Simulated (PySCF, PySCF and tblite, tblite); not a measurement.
# CH₈OSSi₂: conformers and averaged spectra

Which conformers does CH₈OSSi₂ (`CO[SiH2][SiH2]S`) populate, and what do their averaged NMR parameters look like?

Programs: PySCF 2.14.0 with density-fitted response routines of our own, and tblite 0.8.0. All values are computed, except where a source is named. Atoms count from 0 throughout.

## 1. The starting structure

13 atoms, charge 0, multiplicity 1; geometry from: MMFF94s geometry.

Bonds of the start (Å): C0–H5 1.09, C0–H6 1.10, C0–H7 1.10, C0–O1 1.41, O1–Si2 1.69, S4–H12 1.34, Si2–H8 1.49, Si2–H9 1.49, Si2–Si3 2.32, Si3–H10 1.48, Si3–H11 1.48, Si3–S4 2.16.

## 2. GFN2-xTB relaxation, conformer 1

Job settings and geometry (Å):

```
{"job": {"xc": "GFN2-xTB", "basis": "xTB", "kind": "relax"}, "charge": 0, "multiplicity": 1}
C     -2.558700    -0.315300    -0.611500
O     -1.341300     0.398300    -0.590000
Si    -0.026600    -0.320300     0.187600
Si     1.834000     1.058200     0.127100
S      3.532500     0.069400     1.031000
H     -2.471300    -1.264800    -1.147200
H     -2.951100    -0.480800     0.397500
H     -3.291200     0.304800    -1.144700
H      0.259700    -1.609100    -0.497100
H     -0.435000    -0.631600     1.587200
H      1.594300     2.315300     0.878000
H      2.207300     1.378100    -1.263800
H      3.643100    -0.901600     0.120400
```

On the command line:

```console
$ OMP_NUM_THREADS=1 python ens_run.py task.json out
```

The driver reads the study from task.json and runs its stages one after another.

The log of the run:

```text
step      E/eV     max force
  0    -463.88520    1.565
  1    -463.94210    0.861
  2    -463.98666    0.689
  3    -464.00356    0.482
  4    -464.02627    0.326
  5    -464.03708    0.346
  6    -464.05647    0.325
  7    -464.06561    0.287
  8    -464.07300    0.232
  9    -464.07683    0.210
 10    -464.08095    0.233
 11    -464.08533    0.199
 12    -464.09020    0.214
 13    -464.09462    0.177
 14    -464.09799    0.153
 15    -464.10048    0.154
 16    -464.10311    0.190
 17    -464.10672    0.232
 18    -464.11101    0.224
 19    -464.11489    0.216
 20    -464.11766    0.133
 21    -464.11988    0.136
 22    -464.12263    0.143
 23    -464.12616    0.183
 24    -464.12934    0.165
 25    -464.13124    0.112
 26    -464.13226    0.092
 27    -464.13313    0.092
 28    -464.13445    0.102
 29    -464.13618    0.118
 30    -464.13768    0.085
 31    -464.13858    0.073
 32    -464.13919    0.062
 33    -464.13975    0.062
 34    -464.14041    0.059
 35    -464.14106    0.073
 36    -464.14160    0.071
 37    -464.14216    0.064
 38    -464.14289    0.069
 39    -464.14366    0.070
 40    -464.14418    0.056
 41    -464.14440    0.032
 42    -464.14440    0.032
 43    -464.14447    0.026
 44    -464.14471    0.024
 45    -464.14476    0.021
 46    -464.14485    0.020
 47    -464.14488    0.017
 48    -464.14492    0.012
 49    -464.14494    0.011
 50    -464.14495    0.008
 51    -464.14496    0.010
 52    -464.14498    0.012
 53    -464.14499    0.012
 54    -464.14501    0.009
 55    -464.14502    0.007
 56    -464.14502    0.005
 57    -464.14503    0.006
 58    -464.14503    0.007
 59    -464.14504    0.008
 60    -464.14504    0.006
 61    -464.14505    0.005
 62    -464.14505    0.005
 63    -464.14505    0.006
 64    -464.14506    0.005
 65    -464.14506    0.004
 66    -464.14506    0.004
 67    -464.14506    0.004
```

Wall time 0.39 s (1 thread of Intel Xeon Platinum 8488C, shared host).

Gain 0.260 eV; displacement 0.24 Å root mean square.

**GFN2-xTB relaxation, conformer 2**

Job settings and geometry (Å):

```
{"job": {"xc": "GFN2-xTB", "basis": "xTB", "kind": "relax"}, "charge": 0, "multiplicity": 1}
C     -2.698000    -0.094400     0.610000
O     -1.406600    -0.578800     0.335800
Si    -0.121100     0.493400     0.375600
Si     1.878500    -0.544700    -0.098300
S      3.523600     0.831400    -0.050200
H     -3.410200    -0.932600     0.548500
H     -2.773300     0.335100     1.615800
H     -3.003600     0.657400    -0.130000
H     -0.094200     1.131800     1.716300
H     -0.417900     1.561900    -0.620700
H      1.865200    -1.184400    -1.439300
H      2.180000    -1.615000     0.911300
H      4.473200    -0.060500    -0.339400
```

The log of the run:

```text
step      E/eV     max force
  0    -463.91464    1.238
  1    -463.96339    0.809
  2    -464.00078    0.493
  3    -464.01332    0.502
  4    -464.03496    0.357
  5    -464.04780    0.346
  6    -464.06506    0.382
  7    -464.07714    0.365
  8    -464.08894    0.382
  9    -464.09744    0.269
 10    -464.10516    0.229
 11    -464.11329    0.299
 12    -464.12104    0.286
 13    -464.12720    0.238
 14    -464.13167    0.180
 15    -464.13492    0.140
 16    -464.13778    0.189
 17    -464.14072    0.208
 18    -464.14340    0.167
 19    -464.14567    0.144
 20    -464.14739    0.107
 21    -464.14881    0.110
 22    -464.15038    0.143
 23    -464.15208    0.132
 24    -464.15350    0.093
 25    -464.15437    0.079
 26    -464.15486    0.068
 27    -464.15528    0.062
 28    -464.15582    0.076
 29    -464.15635    0.072
 30    -464.15680    0.055
 31    -464.15722    0.052
 32    -464.15779    0.066
 33    -464.15859    0.068
 34    -464.15955    0.080
 35    -464.16046    0.096
 36    -464.16134    0.092
 37    -464.16237    0.100
 38    -464.16355    0.115
 39    -464.16448    0.078
 40    -464.16497    0.045
 41    -464.16521    0.043
 42    -464.16546    0.051
 43    -464.16581    0.062
 44    -464.16618    0.049
 45    -464.16647    0.046
 46    -464.16669    0.048
 47    -464.16690    0.040
 48    -464.16690    0.040
 49    -464.16698    0.023
 50    -464.16706    0.014
 51    -464.16708    0.014
 52    -464.16714    0.015
 53    -464.16717    0.018
 54    -464.16719    0.019
 55    -464.16723    0.018
 56    -464.16727    0.020
 57    -464.16730    0.011
 58    -464.16731    0.010
 59    -464.16732    0.009
 60    -464.16734    0.014
 61    -464.16735    0.014
 62    -464.16737    0.009
 63    -464.16737    0.008
 64    -464.16738    0.008
 65    -464.16739    0.009
 66    -464.16739    0.006
 67    -464.16739    0.003
```

It took 0.4 s on 1 thread of Intel Xeon Platinum 8488C, shared host.

The energy fell by 0.253 eV, and the atoms moved 0.23 Å (root mean square).

GFN2-xTB relaxation, conformer 3:

Job settings and geometry (Å):

```
{"job": {"xc": "GFN2-xTB", "basis": "xTB", "kind": "relax"}, "charge": 0, "multiplicity": 1}
C      2.381700     0.536400    -0.226400
O      1.548900    -0.615300    -0.209900
Si    -0.012600    -0.502100    -0.730300
Si    -1.497400    -0.147800     1.018200
S     -3.526400    -0.008900     0.335200
H      3.352100     0.267900     0.167100
H      2.510400     0.908400    -1.253100
H      1.967400     1.337000     0.413300
H     -0.371700    -1.756700    -1.445900
H     -0.110300     0.619000    -1.706100
H     -1.166700     1.103800     1.742200
H     -1.447300    -1.287000     1.996100
H     -3.632300    -1.262100    -0.118100
```

The log of the run:

```text
step      E/eV     max force
  0    -463.82047    1.088
  1    -463.86407    0.661
  2    -463.90726    0.440
  3    -463.91841    0.416
  4    -463.94248    0.368
  5    -463.95372    0.387
  6    -463.96927    0.370
  7    -463.97934    0.436
  8    -463.98766    0.308
  9    -463.99108    0.161
 10    -463.99378    0.157
 11    -463.99641    0.197
 12    -463.99953    0.195
 13    -464.00293    0.182
 14    -464.00578    0.168
 15    -464.00761    0.101
 16    -464.00903    0.145
 17    -464.01072    0.179
 18    -464.01297    0.174
 19    -464.01535    0.149
 20    -464.01708    0.102
 21    -464.01816    0.082
 22    -464.01918    0.107
 23    -464.02042    0.111
 24    -464.02164    0.090
 25    -464.02252    0.066
 26    -464.02309    0.050
 27    -464.02363    0.066
 28    -464.02434    0.082
 29    -464.02516    0.086
 30    -464.02585    0.062
 31    -464.02630    0.056
 32    -464.02664    0.046
 33    -464.02702    0.067
 34    -464.02747    0.076
 35    -464.02799    0.069
 36    -464.02859    0.072
 37    -464.02939    0.085
 38    -464.03047    0.102
 39    -464.03173    0.092
 40    -464.03287    0.089
 41    -464.03366    0.069
 42    -464.03429    0.056
 43    -464.03492    0.056
 44    -464.03560    0.059
 45    -464.03646    0.086
 46    -464.03765    0.146
 47    -464.03870    0.125
 48    -464.04076    0.138
 49    -464.04252    0.106
 50    -464.04417    0.062
 51    -464.04459    0.061
 52    -464.04547    0.084
 53    -464.04594    0.067
 54    -464.04653    0.046
 55    -464.04696    0.066
 56    -464.04759    0.080
 57    -464.04835    0.092
 58    -464.04915    0.065
 59    -464.04977    0.087
 60    -464.05011    0.033
 61    -464.05011    0.033
 62    -464.05019    0.031
 63    -464.05043    0.032
 64    -464.05056    0.040
 65    -464.05085    0.053
 66    -464.05103    0.045
 67    -464.05117    0.029
 68    -464.05127    0.033
 69    -464.05138    0.029
 70    -464.05148    0.026
 71    -464.05156    0.025
 72    -464.05166    0.033
 73    -464.05181    0.043
 74    -464.05200    0.044
 75    -464.05217    0.032
 76    -464.05228    0.028
 77    -464.05235    0.024
 78    -464.05242    0.023
 79    -464.05250    0.018
 80    -464.05256    0.017
 81    -464.05260    0.019
 82    -464.05264    0.021
 83    -464.05269    0.020
 84    -464.05275    0.019
 85    -464.05280    0.023
 86    -464.05284    0.018
 87    -464.05288    0.019
 88    -464.05294    0.024
 89    -464.05304    0.034
 90    -464.05317    0.042
 91    -464.05330    0.036
 92    -464.05341    0.023
 93    -464.05349    0.027
 94    -464.05360    0.035
 95    -464.05374    0.032
 96    -464.05388    0.038
 97    -464.05399    0.034
 98    -464.05411    0.033
 99    -464.05427    0.046
100    -464.05451    0.046
101    -464.05477    0.039
102    -464.05494    0.028
103    -464.05503    0.026
104    -464.05508    0.043
105    -464.05518    0.028
106    -464.05526    0.024
107    -464.05538    0.026
108    -464.05543    0.021
109    -464.05549    0.018
110    -464.05553    0.015
111    -464.05557    0.013
112    -464.05560    0.014
113    -464.05564    0.015
114    -464.05569    0.021
115    -464.05575    0.022
116    -464.05580    0.017
117    -464.05584    0.011
118    -464.05585    0.014
119    -464.05587    0.015
120    -464.05590    0.013
121    -464.05592    0.013
122    -464.05595    0.012
123    -464.05596    0.012
124    -464.05598    0.010
125    -464.05600    0.011
126    -464.05602    0.013
127    -464.05604    0.011
128    -464.05605    0.008
129    -464.05606    0.009
130    -464.05607    0.007
131    -464.05608    0.006
132    -464.05609    0.006
133    -464.05609    0.007
134    -464.05611    0.011
135    -464.05613    0.015
136    -464.05616    0.016
137    -464.05620    0.012
138    -464.05623    0.015
139    -464.05626    0.017
140    -464.05630    0.019
141    -464.05635    0.019
142    -464.05640    0.014
143    -464.05642    0.014
144    -464.05645    0.014
145    -464.05647    0.013
146    -464.05650    0.011
147    -464.05652    0.008
148    -464.05653    0.007
149    -464.05653    0.007
150    -464.05655    0.010
151    -464.05656    0.013
152    -464.05659    0.015
153    -464.05662    0.015
154    -464.05665    0.019
155    -464.05669    0.017
156    -464.05672    0.014
157    -464.05674    0.010
158    -464.05675    0.007
159    -464.05676    0.007
160    -464.05677    0.008
161    -464.05678    0.008
162    -464.05678    0.006
163    -464.05679    0.005
164    -464.05679    0.005
165    -464.05679    0.005
166    -464.05679    0.003
```

Run time: 0.93 s. Hardware: 1 thread of Intel Xeon Platinum 8488C, shared host.

Gain 0.236 eV; displacement 0.41 Å root mean square.

## 3. GFN2-xTB relaxation, conformer 4

Job settings and geometry (Å):

```
{"job": {"xc": "GFN2-xTB", "basis": "xTB", "kind": "relax"}, "charge": 0, "multiplicity": 1}
C     -2.095400     0.583700     0.529600
O     -1.343300    -0.560300     0.843600
Si    -0.307700    -1.203000    -0.298900
Si     1.814100    -0.289700    -0.180200
S      1.796800     1.825900    -0.502700
H     -2.716200     0.845100     1.400900
H     -1.460600     1.446600     0.298100
H     -2.777900     0.393800    -0.301600
H     -0.901900    -0.957100    -1.644700
H     -0.254000    -2.672800    -0.103500
H      2.708300    -0.898100    -1.198300
H      2.424900    -0.531100     1.165300
H      3.108500     2.017400    -0.330400
```

The log of the run:

```text
step      E/eV     max force
  0    -463.81862    1.174
  1    -463.86326    0.645
  2    -463.89277    0.373
  3    -463.90245    0.277
  4    -463.91484    0.289
  5    -463.92285    0.330
  6    -463.93406    0.316
  7    -463.94289    0.342
  8    -463.95169    0.360
  9    -463.95799    0.246
 10    -463.96226    0.174
 11    -463.96548    0.162
 12    -463.96824    0.151
 13    -463.97115    0.174
 14    -463.97474    0.169
 15    -463.97856    0.162
 16    -463.98201    0.158
 17    -463.98529    0.183
 18    -463.98881    0.223
 19    -463.99234    0.209
 20    -463.99491    0.130
 21    -463.99615    0.073
 22    -463.99693    0.083
 23    -463.99797    0.113
 24    -463.99939    0.126
 25    -464.00090    0.097
 26    -464.00208    0.106
 27    -464.00290    0.096
 28    -464.00362    0.087
 29    -464.00435    0.092
 30    -464.00497    0.067
 31    -464.00548    0.081
 32    -464.00606    0.085
 33    -464.00692    0.086
 34    -464.00821    0.111
 35    -464.00965    0.107
 36    -464.01069    0.078
 37    -464.01141    0.074
 38    -464.01228    0.107
 39    -464.01329    0.136
 40    -464.01425    0.107
 41    -464.01515    0.111
 42    -464.01595    0.092
 43    -464.01678    0.077
 44    -464.01760    0.090
 45    -464.01829    0.065
 46    -464.01887    0.063
 47    -464.01961    0.075
 48    -464.02067    0.102
 49    -464.02178    0.095
 50    -464.02256    0.059
 51    -464.02293    0.066
 52    -464.02319    0.041
 53    -464.02352    0.054
 54    -464.02376    0.043
 55    -464.02396    0.046
 56    -464.02416    0.050
 57    -464.02451    0.061
 58    -464.02503    0.074
 59    -464.02558    0.069
 60    -464.02591    0.038
 61    -464.02591    0.038
 62    -464.02600    0.031
 63    -464.02621    0.027
 64    -464.02626    0.025
 65    -464.02633    0.019
 66    -464.02638    0.020
 67    -464.02646    0.028
 68    -464.02653    0.024
 69    -464.02659    0.018
 70    -464.02662    0.014
 71    -464.02665    0.018
 72    -464.02668    0.021
 73    -464.02670    0.014
 74    -464.02672    0.018
 75    -464.02674    0.019
 76    -464.02678    0.025
 77    -464.02682    0.031
 78    -464.02687    0.025
 79    -464.02691    0.016
 80    -464.02693    0.013
 81    -464.02696    0.015
 82    -464.02698    0.019
 83    -464.02701    0.016
 84    -464.02704    0.016
 85    -464.02706    0.013
 86    -464.02707    0.010
 87    -464.02709    0.011
 88    -464.02710    0.013
 89    -464.02712    0.015
 90    -464.02713    0.015
 91    -464.02715    0.012
 92    -464.02717    0.013
 93    -464.02719    0.015
 94    -464.02722    0.016
 95    -464.02723    0.010
 96    -464.02724    0.009
 97    -464.02725    0.012
 98    -464.02727    0.017
 99    -464.02731    0.023
100    -464.02736    0.024
101    -464.02741    0.015
102    -464.02744    0.015
103    -464.02746    0.015
104    -464.02749    0.019
105    -464.02752    0.015
106    -464.02755    0.012
107    -464.02757    0.012
108    -464.02759    0.016
109    -464.02761    0.020
110    -464.02763    0.014
111    -464.02764    0.008
112    -464.02765    0.008
113    -464.02766    0.013
114    -464.02767    0.014
115    -464.02769    0.009
116    -464.02769    0.008
117    -464.02770    0.006
118    -464.02770    0.008
119    -464.02772    0.010
120    -464.02773    0.008
121    -464.02774    0.007
122    -464.02774    0.009
123    -464.02776    0.012
124    -464.02777    0.012
125    -464.02779    0.010
126    -464.02780    0.008
127    -464.02780    0.009
128    -464.02781    0.012
129    -464.02782    0.011
130    -464.02783    0.006
131    -464.02783    0.005
132    -464.02784    0.004
133    -464.02784    0.005
134    -464.02784    0.004
135    -464.02785    0.003
```

It took 0.75 s on 1 thread of Intel Xeon Platinum 8488C, shared host.

The energy fell by 0.209 eV, and the atoms moved 0.31 Å (root mean square).

[end of part 1 of 3]
